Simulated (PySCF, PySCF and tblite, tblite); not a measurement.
# C6H10FN: a scan of pyramidal angle, part 3 of 4

PySCF and tblite. Atoms count from 0. Earlier steps stand in the parts before.

### 12 Shieldings, coordinate held at 16.8: PBE0/pcSseg-1

Job settings and geometry (Å):

```
{"job": {"kind": "nmr", "xc": "PBE0", "basis": "pcSseg-1", "every": 1, "pop": false}, "charge": 0, "multiplicity": 1}
C      3.080212     0.775481    -0.378259
C      1.696621     0.239044    -0.207693
C      0.731941     0.384671    -1.113459
N     -0.554491    -0.026859    -0.951911
C     -1.747356    -0.417764    -1.587815
C     -1.396571    -0.858100    -0.194104
C     -2.094461    -0.249043     1.001622
F     -3.233479    -0.958164     1.299702
H      3.814085    -0.030686    -0.336137
H      3.180173     1.286037    -1.333129
H      3.320431     1.479554     0.419653
H      1.488570    -0.275394     0.719699
H      0.906263     0.892246    -2.053507
H     -1.706124    -1.153329    -2.388266
H     -2.508044     0.344639    -1.726302
H     -1.115405    -1.901677    -0.046801
H     -2.397836     0.781584     0.795962
H     -1.459336    -0.284374     1.892911
```

What it wrote:

```text
coarse grid: 14864 points
cycle   1  E = -388.5676900828  dE =  1.214e+00  |g| = 5.469e-01  |ddm| = 3.719e+00
cycle   2  E = -388.5258830442  dE =  4.181e-02  |g| = 7.390e-01  |ddm| = 1.032e+00
cycle   3  E = -388.6289085064  dE = -1.030e-01  |g| = 9.733e-02  |ddm| = 6.334e-01
cycle   4  E = -388.6306077762  dE = -1.699e-03  |g| = 5.047e-02  |ddm| = 1.321e-01
cycle   5  E = -388.6311597579  dE = -5.520e-04  |g| = 1.399e-02  |ddm| = 4.822e-02
cycle   6  E = -388.6311986894  dE = -3.893e-05  |g| = 3.015e-03  |ddm| = 1.184e-02
cycle   7  E = -388.6312005382  dE = -1.849e-06  |g| = 6.640e-04  |ddm| = 2.703e-03
final grid: 143568 points
cycle   8  E = -388.6845069273  dE = -4.877e-05  |g| = 9.160e-03  |ddm| = 3.008e-02
cycle   9  E = -388.6844993484  dE =  7.579e-06  |g| = 1.139e-02  |ddm| = 1.802e-02
cycle  10  E = -388.6845269871  dE = -2.764e-05  |g| = 1.456e-03  |ddm| = 9.797e-03
cycle  11  E = -388.6845273599  dE = -3.728e-07  |g| = 2.718e-04  |ddm| = 1.193e-03
cycle  12  E = -388.6845273683  dE = -8.464e-09  |g| = 1.771e-04  |ddm| = 3.356e-04
cycle  13  E = -388.6845273758  dE = -7.509e-09  |g| = 2.557e-05  |ddm| = 1.691e-04
cycle  14  E = -388.6845273760  dE = -1.417e-10  |g| = 6.836e-06  |ddm| = 2.905e-05
converged SCF energy = -388.6845273760

GIAO shielding tensors (ppm)
atom      isotropic    diamagn.    paramagn.     s11        s22        s33       span
  0 C      168.095     245.310     -77.215    155.336    161.407    187.543     32.207
  1 C       89.660     258.856    -169.196      6.011    103.067    159.903    153.892
  2 C       54.409     253.503    -199.094    -46.903     86.937    123.194    170.097
  3 N      197.397     329.746    -132.350    127.427    218.184    246.578    119.151
  4 C      157.598     255.184     -97.586    123.947    149.188    199.660     75.713
  5 C      153.549     248.246     -94.697    106.091    151.383    203.172     97.082
  6 C       97.353     244.856    -147.503     61.986     82.299    147.774     85.788
  7 F      428.677     465.709     -37.032    395.204    428.369    462.457     67.253
  8 H       29.787      27.392       2.395     25.172     27.702     36.486     11.313
  9 H       30.214      28.537       1.677     26.434     29.358     34.848      8.414
 10 H       29.769      28.106       1.663     25.176     27.825     36.306     11.129
 11 H       27.266      36.542      -9.275     23.351     26.733     31.716      8.365
 12 H       25.355      32.181      -6.826     22.096     25.556     28.413      6.317
 13 H       29.408      30.549      -1.140     24.172     26.279     37.774     13.602
 14 H       29.615      31.308      -1.694     24.129     26.713     38.002     13.873
 15 H       29.134      30.961      -1.826     23.861     27.196     36.347     12.486
 16 H       27.748      30.384      -2.636     23.371     29.468     30.405      7.034
 17 H       26.382      30.725      -4.343     21.073     28.615     29.460      8.387
```

Run time: 19 s. Hardware: 1 thread of Intel Xeon 6975P-C, shared host; peak memory 0.87 GiB.

In short: HOMO -5.49 eV, LUMO 0.97 eV; dipole 1.19 D.

### 13 Shieldings, coordinate held at 45.7: PBE0/pcSseg-1

Job settings and geometry (Å):

```
{"job": {"kind": "nmr", "xc": "PBE0", "basis": "pcSseg-1", "every": 1, "pop": false}, "charge": 0, "multiplicity": 1}
C      3.082681     0.565555    -0.497582
C      1.638147     0.323940    -0.211689
C      0.656718     0.598339    -1.061551
N     -0.700686     0.486364    -0.774503
C     -1.603570    -0.351749    -1.515251
C     -1.271473    -0.640119    -0.095177
C     -2.260880    -0.333582     1.000583
F     -3.149205    -1.374152     1.144703
H      3.647356    -0.363531    -0.415892
H      3.217921     0.970178    -1.497722
H      3.500610     1.267760     0.224240
H      1.406506    -0.083079     0.763414
H      0.855528     1.022709    -2.037541
H     -1.206582    -1.010597    -2.280024
H     -2.559207     0.096123    -1.754788
H     -0.635988    -1.501384     0.103089
H     -2.843004     0.560254     0.759446
H     -1.762669    -0.210220     1.967737
```

What it wrote:

```text
coarse grid: 14864 points
cycle   1  E = -388.5862590347  dE =  1.140e+00  |g| = 5.338e-01  |ddm| = 3.703e+00
cycle   2  E = -388.5604559231  dE =  2.580e-02  |g| = 6.863e-01  |ddm| = 9.171e-01
cycle   3  E = -388.6428722487  dE = -8.242e-02  |g| = 8.644e-02  |ddm| = 5.373e-01
cycle   4  E = -388.6441080480  dE = -1.236e-03  |g| = 4.350e-02  |ddm| = 1.128e-01
cycle   5  E = -388.6445257296  dE = -4.177e-04  |g| = 1.376e-02  |ddm| = 4.453e-02
cycle   6  E = -388.6445633169  dE = -3.759e-05  |g| = 3.708e-03  |ddm| = 1.234e-02
cycle   7  E = -388.6445662954  dE = -2.978e-06  |g| = 5.470e-04  |ddm| = 3.090e-03
final grid: 143568 points
cycle   8  E = -388.6978981298  dE = -4.715e-05  |g| = 9.087e-03  |ddm| = 3.014e-02
cycle   9  E = -388.6978920613  dE =  6.069e-06  |g| = 1.092e-02  |ddm| = 1.671e-02
cycle  10  E = -388.6979181234  dE = -2.606e-05  |g| = 1.506e-03  |ddm| = 9.145e-03
cycle  11  E = -388.6979185121  dE = -3.887e-07  |g| = 2.463e-04  |ddm| = 1.213e-03
cycle  12  E = -388.6979185192  dE = -7.074e-09  |g| = 1.593e-04  |ddm| = 2.907e-04
cycle  13  E = -388.6979185250  dE = -5.788e-09  |g| = 2.384e-05  |ddm| = 1.441e-04
cycle  14  E = -388.6979185251  dE = -1.282e-10  |g| = 6.217e-06  |ddm| = 2.531e-05
converged SCF energy = -388.6979185251

GIAO shielding tensors (ppm)
atom      isotropic    diamagn.    paramagn.     s11        s22        s33       span
  0 C      168.360     245.541     -77.182    155.414    162.397    187.268     31.854
  1 C       73.953     258.963    -185.011    -24.268     87.023    159.103    183.371
  2 C       41.234     253.549    -212.315    -64.451     73.220    114.931    179.382
  3 N      197.900     322.637    -124.737    126.881    193.253    273.565    146.684
  4 C      155.126     256.887    -101.760    119.196    152.488    193.695     74.499
  5 C      147.143     248.992    -101.849     96.401    155.587    189.443     93.042
  6 C       96.629     242.698    -146.069     60.996     81.860    147.033     86.038
  7 F      426.497     466.769     -40.271    395.257    422.373    461.862     66.605
  8 H       29.881      27.791       2.090     25.355     27.949     36.340     10.986
  9 H       30.142      28.424       1.718     26.277     29.374     34.773      8.496
 10 H       29.783      27.497       2.286     25.381     27.575     36.394     11.013
 11 H       26.727      36.295      -9.568     23.265     25.046     31.870      8.606
 12 H       25.491      32.527      -7.037     22.478     24.816     29.178      6.699
 13 H       30.053      32.166      -2.113     25.368     27.669     37.121     11.753
 14 H       29.987      31.875      -1.888     24.732     26.675     38.553     13.821
 15 H       29.721      32.706      -2.985     25.107     28.856     35.200     10.093
 16 H       27.673      29.622      -1.949     23.013     29.165     30.840      7.828
 17 H       26.405      29.883      -3.477     21.626     28.177     29.412      7.786
```

It took 21 s on 1 thread of Intel Xeon 6975P-C, shared host; peak memory 0.96 GiB.

This run: HOMO -6.12 eV, LUMO 0.70 eV; dipole 1.46 D.

### 14 Couplings, coordinate held at -52.9: B3LYP/pcJ-1+6-31G*

Job settings and geometry (Å):

```
{"job": {"kind": "j", "xc": "B3LYP", "basis": {"default": "6-31G*", "H": "pcJ-1", "F": "pcJ-1", "N": "pcJ-1"}, "nuclei": ["H", "F", "N"], "every": 2, "pop": false}, "charge": 0, "multiplicity": 1}
C      2.588982     0.985479    -0.077731
C      1.540881    -0.064805    -0.229368
C      0.567777    -0.018764    -1.128805
N     -0.383080    -1.059267    -1.305966
C     -1.689928    -0.535893    -1.691006
C     -1.469523    -0.993632    -0.321558
C     -1.425740    -0.020446     0.830574
F     -2.651189    -0.002144     1.452446
H      3.580609     0.541485    -0.157406
H      2.485454     1.751896    -0.841984
H      2.518069     1.456194     0.903347
H      1.594911    -0.898056     0.457479
H      0.522994     0.786434    -1.853235
H     -2.253877    -1.159623    -2.372470
H     -1.781158     0.527470    -1.880865
H     -1.865808    -1.963989    -0.033880
H     -1.220001     1.002263     0.498611
H     -0.692808    -0.323235     1.586808
```

What it wrote:

```text
coarse grid: 14864 points
cycle   1  E = -389.1458577697  dE =  1.051e+00  |g| = 5.966e-01  |ddm| = 3.577e+00
cycle   2  E = -389.1062536922  dE =  3.960e-02  |g| = 7.928e-01  |ddm| = 1.012e+00
cycle   3  E = -389.2160010795  dE = -1.097e-01  |g| = 1.085e-01  |ddm| = 5.757e-01
cycle   4  E = -389.2180326914  dE = -2.032e-03  |g| = 5.061e-02  |ddm| = 1.347e-01
cycle   5  E = -389.2186142515  dE = -5.816e-04  |g| = 1.672e-02  |ddm| = 5.392e-02
cycle   6  E = -389.2186705363  dE = -5.628e-05  |g| = 5.213e-03  |ddm| = 1.585e-02
cycle   7  E = -389.2186765939  dE = -6.058e-06  |g| = 6.032e-04  |ddm| = 4.667e-03
final grid: 143568 points
cycle   8  E = -389.1876209337  dE = -9.579e-05  |g| = 8.258e-03  |ddm| = 3.511e-02
cycle   9  E = -389.1876142555  dE =  6.678e-06  |g| = 1.028e-02  |ddm| = 1.528e-02
cycle  10  E = -389.1876371348  dE = -2.288e-05  |g| = 1.345e-03  |ddm| = 8.280e-03
cycle  11  E = -389.1876374071  dE = -2.723e-07  |g| = 2.951e-04  |ddm| = 1.027e-03
cycle  12  E = -389.1876374216  dE = -1.451e-08  |g| = 6.193e-05  |ddm| = 2.488e-04
cycle  13  E = -389.1876374224  dE = -7.893e-10  |g| = 2.235e-05  |ddm| = 7.271e-05
converged SCF energy = -389.1876374224

Indirect spin-spin couplings (Hz)
  i      j    bonds     total        FC       PSO       DSO        SD
  3 N    7 F    3      3.366     2.990     1.370     0.130    -1.124
  3 N    8 H    4     -0.747    -0.787    -0.042     0.082     0.000
  3 N   10 H    4     -3.032    -3.052    -0.057     0.096    -0.018
  3 N   11 H    3     -1.737    -1.876     0.166    -0.068     0.041
  3 N   12 H    2     -3.247    -3.403     0.072     0.066     0.017
  3 N   13 H    2     -6.904    -6.779    -0.275     0.083     0.067
  3 N   14 H    2      0.253     0.404    -0.305     0.120     0.035
  3 N   15 H    2     -6.819    -6.693    -0.254     0.048     0.080
  3 N   16 H    3     -0.122    -0.134    -0.072     0.017     0.066
  3 N   17 H    3     -0.110    -0.119    -0.014     0.021     0.002
  7 F    8 H    7     -0.178    -0.031     0.556    -0.728     0.024
  7 F   11 H    6      0.298     0.433     0.334    -0.493     0.023
  7 F   12 H    5      0.914     1.073     0.795    -0.895    -0.060
  7 F   13 H    4      1.522     1.709     0.829    -0.847    -0.169
  7 F   14 H    4      0.497     0.067     1.010    -0.294    -0.286
  7 F   15 H    3      8.322     7.298     1.396     0.075    -0.448
  7 F   16 H    2     53.672    47.788    10.395    -1.012    -3.499
  7 F   17 H    2     53.946    48.672     9.981    -1.080    -3.627
  8 H    9 H    2    -13.754   -13.189     2.188    -2.753         -
  8 H   10 H    2    -19.120   -18.658     2.238    -2.700         -
  8 H   11 H    3      4.980     5.128     0.440    -0.588         -
  8 H   12 H    4     -3.289    -2.865     0.681    -1.106         -
  8 H   13 H    6     -0.172     0.075     0.667    -0.913         -
  8 H   14 H    6     -0.324    -0.090     0.546    -0.779         -
  8 H   15 H    6     -0.528    -0.288     0.604    -0.844         -
  8 H   16 H    7      0.175     0.384     0.438    -0.647         -
  9 H   10 H    2    -13.829   -13.284     2.170    -2.715         -
  9 H   11 H    3     12.389    13.402     1.854    -2.866         -
  9 H   13 H    6     -0.204    -0.001     0.564    -0.767         -
  9 H   15 H    6     -0.305    -0.014     0.747    -1.038         -
 10 H   11 H    3      4.154     4.354     0.511    -0.711         -
 10 H   12 H    4     -3.518    -3.121     0.622    -1.020         -
 10 H   13 H    6     -0.421    -0.148     0.711    -0.983         -
 10 H   14 H    6     -0.268    -0.131     0.267    -0.404         -
 10 H   15 H    6     -0.577    -0.347     0.537    -0.767         -
 10 H   16 H    7      0.507     0.330    -0.582     0.759         -
 10 H   17 H    7      0.274     0.073    -0.643     0.844         -
 11 H   12 H    3     12.830    14.352     1.568    -3.090         -
 11 H   13 H    5     -0.236     0.057     0.991    -1.283         -
 11 H   14 H    5     -0.310     0.040     0.891    -1.241         -
 11 H   15 H    5      0.284     0.302    -0.033     0.015         -
 11 H   16 H    6     -0.329    -0.289     0.031    -0.071         -
 11 H   17 H    6      0.713     0.082    -1.560     2.191         -
 12 H   13 H    4     -0.455    -0.166     0.832    -1.120         -
 12 H   15 H    4      0.523     1.028     1.617    -2.122         -
 12 H   16 H    5      0.657     0.368    -0.708     0.997         -
 12 H   17 H    5     -0.431    -0.104     0.664    -0.992         -
 13 H   14 H    2     -1.557    -0.845     2.003    -2.715         -
 13 H   15 H    3      5.510     5.565     0.108    -0.163         -
 13 H   16 H    4     -0.623    -0.153     1.017    -1.487         -
 13 H   17 H    4      0.906     1.457     1.336    -1.887         -
 14 H   15 H    3      2.884     3.778     1.852    -2.746         -
 14 H   17 H    4     -0.839    -0.359     0.927    -1.407         -
 15 H   16 H    3      9.747    10.700     1.724    -2.677         -
 15 H   17 H    3      2.279     2.442     0.250    -0.413         -
 16 H   17 H    2    -10.508    -9.989     1.232    -1.751         -
```

It took 50 s on 1 thread of Intel Xeon 6975P-C, shared host; peak memory 1.1 GiB.

This run: HOMO -5.94 eV, LUMO 0.53 eV; dipole 1.39 D.

### 15 Couplings, coordinate held at 0: B3LYP/pcJ-1+6-31G*

Job settings and geometry (Å):

```
{"job": {"kind": "j", "xc": "B3LYP", "basis": {"default": "6-31G*", "H": "pcJ-1", "F": "pcJ-1", "N": "pcJ-1"}, "nuclei": ["H", "F", "N"], "every": 2, "pop": false}, "charge": 0, "multiplicity": 1}
C      3.039936     0.831641    -0.341578
C      1.676189     0.240312    -0.191756
C      0.735578     0.312418    -1.131518
N     -0.512067    -0.210681    -1.024064
C     -1.773671    -0.426878    -1.601797
C     -1.421938    -0.920561    -0.225888
C     -2.004230    -0.238123     0.994712
F     -3.213839    -0.803647     1.322286
H      3.805011     0.056096    -0.284322
H      3.137265     1.341586    -1.297122
H      3.238583     1.548498     0.456359
H      1.468011    -0.272110     0.736746
H      0.910660     0.812073    -2.075973
H     -1.853119    -1.145260    -2.414066
H     -2.448756     0.420410    -1.697455
H     -1.260152    -1.990055    -0.086966
H     -2.183238     0.824911     0.804804
H     -1.353805    -0.359059     1.867562
```

What it wrote:

```text
coarse grid: 14864 points
cycle   1  E = -389.1325271793  dE =  1.156e+00  |g| = 6.108e-01  |ddm| = 3.650e+00
cycle   2  E = -389.0669705189  dE =  6.556e-02  |g| = 8.604e-01  |ddm| = 1.216e+00
cycle   3  E = -389.2089471060  dE = -1.420e-01  |g| = 1.213e-01  |ddm| = 7.528e-01
cycle   4  E = -389.2117165771  dE = -2.769e-03  |g| = 6.085e-02  |ddm| = 1.663e-01
cycle   5  E = -389.2125149572  dE = -7.984e-04  |g| = 1.946e-02  |ddm| = 6.121e-02
cycle   6  E = -389.2125913652  dE = -7.641e-05  |g| = 3.319e-03  |ddm| = 1.633e-02
cycle   7  E = -389.2125934975  dE = -2.132e-06  |g| = 9.139e-04  |ddm| = 3.330e-03
final grid: 143568 points
cycle   8  E = -389.1807389053  dE = -8.467e-05  |g| = 8.450e-03  |ddm| = 2.584e-02
cycle   9  E = -389.1807287312  dE =  1.017e-05  |g| = 1.145e-02  |ddm| = 1.651e-02
cycle  10  E = -389.1807548026  dE = -2.607e-05  |g| = 1.314e-03  |ddm| = 9.214e-03
cycle  11  E = -389.1807551012  dE = -2.986e-07  |g| = 2.767e-04  |ddm| = 1.087e-03
cycle  12  E = -389.1807551115  dE = -1.029e-08  |g| = 1.466e-04  |ddm| = 2.999e-04
cycle  13  E = -389.1807551167  dE = -5.272e-09  |g| = 3.152e-05  |ddm| = 1.583e-04
cycle  14  E = -389.1807551169  dE = -2.204e-10  |g| = 8.008e-06  |ddm| = 3.286e-05
converged SCF energy = -389.1807551169

Indirect spin-spin couplings (Hz)
  i      j    bonds     total        FC       PSO       DSO        SD
  3 N    7 F    3     -3.995    -4.987     1.407     0.115    -0.529
  3 N    8 H    4     -0.512    -0.554    -0.047     0.081     0.007
  3 N    9 H    4      0.240     0.160     0.018     0.062    -0.000
  3 N   10 H    4     -0.533    -0.577    -0.048     0.082     0.009
  3 N   11 H    3     -3.896    -4.032     0.171    -0.066     0.031
  3 N   12 H    2     -5.341    -5.674     0.280     0.026     0.027
  3 N   13 H    2     -0.358    -0.271    -0.213     0.100     0.026
  3 N   14 H    2     -0.258    -0.175    -0.203     0.092     0.028
  3 N   15 H    2     -0.267    -0.163    -0.210     0.075     0.032
  3 N   16 H    3     -0.172    -0.163     0.029    -0.073     0.034
  3 N   17 H    3     -0.004    -0.024     0.017     0.021    -0.018
  7 F   10 H    7      0.182     0.253     0.360    -0.439     0.009
  7 F   11 H    6      0.156     0.161     0.235    -0.300     0.059
  7 F   12 H    5      3.404     3.482     0.883    -1.032     0.070
  7 F   13 H    4      3.426     3.552     0.877    -0.825    -0.178
  7 F   15 H    3      0.914    -0.326     1.710    -0.168    -0.301
  7 F   16 H    2     52.565    46.630    10.500    -1.146    -3.419
  7 F   17 H    2     54.472    48.967    10.266    -1.191    -3.570
  8 H    9 H    2    -14.001   -13.457     2.192    -2.737         -
  8 H   10 H    2    -17.580   -17.118     2.264    -2.727         -
  8 H   11 H    3      4.117     4.320     0.548    -0.751         -
  8 H   12 H    4     -2.978    -2.564     0.679    -1.093         -
  8 H   13 H    6      1.440     1.615     0.435    -0.610         -
  8 H   14 H    6      1.397     1.634     0.615    -0.853         -
  8 H   15 H    6      1.448     1.556     0.219    -0.326         -
  8 H   16 H    7     -0.234    -0.066     0.402    -0.570         -
  9 H   10 H    2    -13.798   -13.248     2.192    -2.743         -
  9 H   11 H    3     11.930    12.932     1.894    -2.896         -
  9 H   15 H    6     -0.156     0.059     0.534    -0.750         -
  9 H   17 H    7     -0.151    -0.000     0.318    -0.470         -
 10 H   11 H    3      4.527     4.702     0.505    -0.680         -
 10 H   12 H    4     -2.840    -2.406     0.723    -1.156         -
 10 H   13 H    6      1.254     1.494     0.623    -0.863         -
 10 H   14 H    6      1.344     1.525     0.445    -0.626         -
 10 H   15 H    6      1.508     1.702     0.468    -0.662         -
 11 H   12 H    3     12.480    13.976     1.663    -3.159         -
 11 H   13 H    5     -1.194    -0.936     0.814    -1.072         -
 11 H   14 H    5     -1.206    -0.938     0.829    -1.098         -
 11 H   15 H    5     -0.825    -1.011    -0.476     0.662         -
 11 H   17 H    6      0.619     0.107    -1.347     1.859         -
 12 H   13 H    4      0.351     0.437     0.345    -0.431         -
 12 H   14 H    4      0.416     0.496     0.312    -0.392         -
 12 H   15 H    4     -0.405    -0.014     1.282    -1.673         -
 12 H   17 H    5     -0.240     0.080     0.787    -1.106         -
 13 H   14 H    2      3.026     3.748     2.006    -2.728         -
 13 H   15 H    3      2.549     2.626     0.088    -0.166         -
 13 H   16 H    4     -0.599    -0.149     1.129    -1.579         -
 13 H   17 H    4      0.481     1.007     1.324    -1.849         -
 14 H   15 H    3     -0.457     0.343     1.864    -2.665         -
 14 H   16 H    4      0.241    -0.202    -1.239     1.681         -
 14 H   17 H    4     -0.927    -0.413     1.026    -1.540         -
 15 H   16 H    3      9.095    10.029     1.797    -2.732         -
 15 H   17 H    3      2.801     2.904     0.142    -0.246         -
 16 H   17 H    2    -10.335    -9.717     1.406    -2.025         -
```

Wall time 46 s (1 thread of Intel Xeon 6975P-C, shared host); peak memory 1.1 GiB.

In short: HOMO -5.01 eV, LUMO 1.09 eV; dipole 1.15 D.

(Continued in part 4 of 4.)
